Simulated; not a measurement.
# NaBi: the cost of one run

Program: an electronic-structure code. Level of theory: DFT PBE, scalar-relativistic, plane waves, PAW. These are calculated values, not measurements.

1 further run of the same task is left out (it didn't finish).

### 1 The structure to begin with

The structure is trigonal, space group R-3m (No. 166). Conventional cell: a = 3.605 Å, b = 3.605 Å, c = 15.828 Å, α = 90.00°, β = 90.00°, γ = 120.00°. Na (site symmetry -3m) has 6 Bi at 3.36 Å and 6 Na at 3.61 Å as nearest neighbours. Around Bi (site symmetry -3m) lie 6 Na at 3.36 Å and 6 Bi at 3.61 Å.

Coordinates:

```cif
data_structure
_symmetry_space_group_name_H-M 'R-3m:H'
_symmetry_Int_Tables_number 166
_cell_length_a 3.6053
_cell_length_b 3.6053
_cell_length_c 15.8284
_cell_angle_alpha 90.000
_cell_angle_beta 90.000
_cell_angle_gamma 120.000
_cell_volume 178.18
loop_
_atom_site_label
_atom_site_type_symbol
_atom_site_symmetry_multiplicity
_atom_site_Wyckoff_symbol
_atom_site_fract_x
_atom_site_fract_y
_atom_site_fract_z
_atom_site_occupancy
Na1 Na 3 b 0.66667 0.33333 0.83333 1
Bi1 Bi 3 a 0.00000 0.00000 0.00000 1
```

The cell was relaxed beforehand at this level, from a database cell with other species swapped in; it needn't be the stable form of this composition. At a tolerance of 0.05 Å it has space group R-3m (No. 166); it has 29.70 Å³/atom, an uncorrected energy of -0.23 eV/atom over the elements.

### 2 Bands, states and charges

Contents of input.yaml:

```yaml
crystal:
  lattice:
    - [1.8026485488, 1.0407596249, 5.2761173688]
    - [-1.8026485488, 1.0407596249, 5.2761173688]
    - [0.0, -2.0815192498, 5.2761173688]
  atoms:
    - { symbol: Na, position: [0.5, 0.5, 0.5] }
    - { symbol: Bi, position: [0.0, 0.0, 0.0] }
basis:
  ecutwfc: 420
kpoints:
  mp_grid: { grid: [18, 18, 18] }
  band_path:
    path:
      - [[0.0, 0.0, 0.0], [0.5, 0.5, 0.5], [0.80739269, 0.19260731, 0.5]]
      - [[0.5, -0.19260731, 0.19260731], [0.5, 0.0, 0.0], [0.0, 0.0, 0.0], [0.34630365, -0.34630365, 0.0]]
      - [[0.65369635, 0.0, 0.34630365], [0.5, 0.0, 0.5], [0.0, 0.0, 0.0]]
    npoints: 14
hamiltonian:
  xc: pbe
scf:
  occupations: { method: gaussian, width: 0.1 }
  n_extra_bands: 6
output:
  forces: true
  stress: true
  eigenvalues: true
  populations: true
  dos: { projected: true, de: 0.02, nscf_kmesh: { grid: [22, 22, 22] } }
  bader: true
  write_density: true
  write_potential: true
  elf: true
  volumetric_format: npy
```

On the command line:

```console
dft run input.yaml --threads 1 --pin off --max-ram 2048MiB --backend cpu --events-out ev --progress --plain --runs-dir out
```

Q: Estimate wall time and peak memory on 1 thread of Intel Xeon Platinum 8259CL at 2.50GHz (Skylake/Cascade Lake), shared host.

About 84 s, with a peak of 1 GiB.
